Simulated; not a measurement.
# RbPd2: what a guessed cell relaxes into, part 2 of 2

Where does this trial cell of RbPd2 go when cell and atoms are let free?

DFT PBE, scalar-relativistic, plane waves, PAW. The steps go on from the part before.

**4. Variant: hubbard.sites [{species: Pd, l: d, u_eff: 8.0}], hubbard.double_counting amf**

File input.yaml:

```yaml
crystal:
  lattice:
    - [0.0, 3.4396705803, 3.4396705803]
    - [3.4396705803, 0.0, 3.4396705803]
    - [3.4396705803, 3.4396705803, 0.0]
  atoms:
    - { symbol: Rb, position: [0.0, 0.0, 0.0] }
    - { symbol: Pd, position: [0.25, 0.25, 0.25] }
    - { symbol: Pd, position: [0.75, 0.75, 0.75] }
basis:
  ecutwfc: 420
kpoints:
  mp_grid: { grid: [12, 12, 12] }
hamiltonian:
  xc: pbe
  hubbard: { sites: [{ species: Pd, l: d, u_eff: 8.0 }], double_counting: amf }
scf:
  occupations: { method: gaussian, width: 0.1 }
output:
  forces: true
  eigenvalues: true
  stress: true
```

Started as:

```console
> dft run input.yaml --threads 1 --pin off --max-ram 2048MiB --backend cpu --events-out ev --progress --plain --runs-dir out
```

Log, cut to the lines that bear on the results:

```text
Warning: RAYON_NUM_THREADS=1 ignored (pool sized by the plan → 1); use --threads N
Rb: projections on atomic orbitals take those of the free atom [Ar 3d10] 4s2 4p6 5s1, of charge +0.00 (hamiltonian.pseudopotentials.projection_atoms); the dataset's partial waves leave at most 2.5e-6 of an orbital's norm unspanned inside its sphere
Pd: projections on atomic orbitals take those of the free atom [Ar 3d10] 4s2 4p6 4d10, of charge +0.00 (hamiltonian.pseudopotentials.projection_atoms); the dataset's partial waves leave at most 1.0e-5 of an orbital's norm unspanned inside its sphere
[...]
Pseudopotentials: kind: paw
Pseudopotential: Rb, paw, valence charge 9, recommended cutoff 420 eV (normal), Rb.paw
Pseudopotential: Pd, paw, valence charge 18, recommended cutoff 420 eV (normal), Pd.paw
Functional definition: PBE
[...]
Crystal: 3 atoms, lattice volume = 81.392 Å³
[...]
SCF iter   8: F=-17210.153915 eV  HF=-17210.153916 eV  |F-HF|=6.10e-8  |Δ(HF+E_count)|=   2.60e-7  Δρ=8.96e-6  dr2=9.58e-8  ethr=2.22e-10  ⟨swp⟩=7.3  Hψ=9297  notcnv=0
[...]
SCF converged after 8 iterations
Free energy (F): -17210.153915 eV
[...]
E sigma→0 (E₀):  -17210.149767 eV
Entropy (-TS):   -0.008297 eV (-2.766 meV/atom)
Fermi energy:    8.426216 eV
[...]
DFT+U double counting: amf (around mean field; hamiltonian.hubbard.double_counting)
--- Forces (eV/Å), atoms counted from 1 ---
  atom   1  Rb     0.00000000    -0.00000000     0.00000000
  atom   2  Pd     0.00000000    -0.00000000    -0.00000000
  atom   3  Pd     0.00000000    -0.00000000    -0.00000000
[...]
--- Stress (GPa, compression-positive) ---
        0.043906       0.000000       0.000000
        0.000000       0.043906      -0.000000
       -0.000000       0.000000       0.043906
  P = ⅓ Tr σ = 0.0439 GPa (0.439 kbar)
--- Band table (eV; the first three rows and the last of 72) ---
[... band rows left out ...]
[...]
Occupation matrices written to <dir>
```

Wall time 5.8 s (1 thread of Intel Xeon Platinum 8559C (Emerald Rapids), shared host); peak memory 0.55 GiB.

| run | ending | energy change | pressure (GPa) | gap (eV) | force (eV/Å) | cycles | time |
| --- | --- | --- | --- | --- | --- | --- | --- |
| step 3 | converged | 0 | 0.0 | 0.00 | 0.00 | - | 19 s |
| variant | converged | -2.0 meV/atom (U changed: no physical gain or loss) | 0.0 | 0.00 | 0.00 | 8 | 5.8 s |

Changing the Hubbard U moves the energy by -2.0 meV/atom. The U term adds an energy of its own, so the shift says nothing about which run is better.

**5. Relaxation repeated from the relaxed cell**

File input.yaml:

```yaml
crystal:
  lattice:
    - [0.0, 3.4396705803, 3.4396705803]
    - [3.4396705803, 0.0, 3.4396705803]
    - [3.4396705803, 3.4396705803, 0.0]
  atoms:
    - { symbol: Rb, position: [0.0, 0.0, 0.0] }
    - { symbol: Pd, position: [0.25, 0.25, 0.25] }
    - { symbol: Pd, position: [0.75, 0.75, 0.75] }
basis:
  ecutwfc: 420
kpoints:
  mp_grid: { grid: [12, 12, 12] }
hamiltonian:
  xc: pbe
scf:
  occupations: { method: gaussian, width: 0.1 }
output:
  forces: true
  stress: true
  eigenvalues: true
relax:
  adjacent_minimum: "off"
  f_tol: 0.01
  max_steps: 80
  cell: { stress_tol: 0.05 }
```

Started as:

```console
> dft run input.yaml --threads 1 --pin off --max-ram 2048MiB --backend cpu --events-out ev --progress --plain --runs-dir out
```

Log, cut to the lines that bear on the results:

```text
Warning: RAYON_NUM_THREADS=1 ignored (pool sized by the plan → 1); use --threads N
[...]
Pseudopotentials: kind: paw
Pseudopotential: Rb, paw, valence charge 9, recommended cutoff 420 eV (normal), Rb.paw
Pseudopotential: Pd, paw, valence charge 18, recommended cutoff 420 eV (normal), Pd.paw
Functional definition: PBE
[...]
Crystal: 3 atoms, lattice volume = 81.392 Å³
Basis set: ecut = 420 eV, 1639 PW (Γ), exchange–correlation on 72×72×72 points (8 copies of the dense FFT grid, shifted against one another)
Bands: 27, of which v1, the nominal top of the filled ones, is band 23 counted from 1 (22 counted from 0)
Symmetry: 48 space group operations
Space group: Fm-3m (ITA 225), of the structure as read, at distance tolerance 4.3e-5 Å
k-points: 72 of 1728
[...]
SCF iter   1: F=—  HF=-17210.145958 eV  |F-HF|=—  |Δ(HF+E_count)|=         —  Δρ=7.16e-3  dr2=3.00e-2  ethr=1.77e-3  ⟨swp⟩=6.0  Hψ=8535  notcnv=0
[...]
--- Forces (eV/Å), atoms counted from 1 ---
  atom   1  Rb     0.00000000    -0.00000000     0.00000000
  atom   2  Pd     0.00000000     0.00000000     0.00000000
  atom   3  Pd     0.00000000    -0.00000000     0.00000000
[...]
--- Stress (GPa, compression-positive) ---
       -0.008938      -0.000000      -0.000000
        0.000000      -0.008938       0.000000
       -0.000000      -0.000000      -0.008938
  P = ⅓ Tr σ = -0.0089 GPa (-0.089 kbar)
--- Band table (eV; the first three rows and the last of 72) ---
[... band rows left out ...]
[...]
--- Relaxed structure (1 steps of the walk, 1 accepted, 1 SCFs on fresh bases) ---
  F+E_penalty+E_count = -17210.14804031 eV   max|allowed force component| = 3.238e-17 eV/Å   (the final SCF, on the basis selected at the relaxed cell)
  cell:  # Å, volume = 81.3918 Å³
    - [0.0, 3.4396705803, 3.4396705803]
    - [3.4396705803, 0.0, 3.4396705803]
    - [3.4396705803, 3.4396705803, 0.0]
  atoms:
    - { symbol: Rb, position: [0.0, 0.0, 0.0] }
    - { symbol: Pd, position: [0.25, 0.25, 0.25] }
    - { symbol: Pd, position: [0.7500000000000001, 0.7500000000000001, 0.7500000000000001] }
```

Wall time 8.9 s (1 thread of Intel Xeon Platinum 8559C (Emerald Rapids), shared host); peak memory 0.49 GiB.

Relaxation path:

| step | E - E(step 1) (eV/cell) | largest force component (eV/Å) | pressure (GPa) | volume (Å³) |
| --- | --- | --- | --- | --- |
| 1 | 0.0000 | 0.0000 | -0.01 | 81.39 |
| 2 | 0.0000 | 0.0000 | -0.01 | 81.39 |

Step 1 is the start. Step 2 repeats the geometry before it on a plane-wave basis chosen anew for that cell, so its energy need not be comparable with the rows above.

Lengths and angles in the start's conventional setting:

|  | before | after | change |
| --- | --- | --- | --- |
| a (Å) | 6.879 | 6.879 | 0.0 % |
| b (Å) | 6.879 | 6.879 | 0.0 % |
| c (Å) | 6.879 | 6.879 | 0.0 % |
| volume (Å³/atom) | 27.13 | 27.13 | 0.0 % |
| shortest distance (Å) | 2.979 | 2.979 | 0.0 % |
| space group (0.01 Å) | Fm-3m | Fm-3m | same |

The run keeps the 48 symmetry operations of the start, so it could not have lowered the symmetry.

**6. Results**

What follows sums up all 2 parts. Changes of volume or cell count from the first structure of part 1.

| quantity | value |
| --- | --- |
| symmetry at the end (tolerance 0.05 Å) | space group Fm-3m (No. 225) |
| conventional cell | a = 6.879 Å, b = 6.879 Å, c = 6.879 Å, α = 90.00°, β = 90.00°, γ = 90.00° |
| volume | 27.13 Å³/atom |
| energy over the elements | +0.97 eV/atom |
| gap on the mesh | none (metal) |

In words: The space group Fm-3m (No. 225) is kept, and the volume per atom grows by 9.5 % from the first guess. The formation energy is positive, so the separate elements lie lower. No finished test with a distortion of lower symmetry is shown, so the end may be a saddle point.
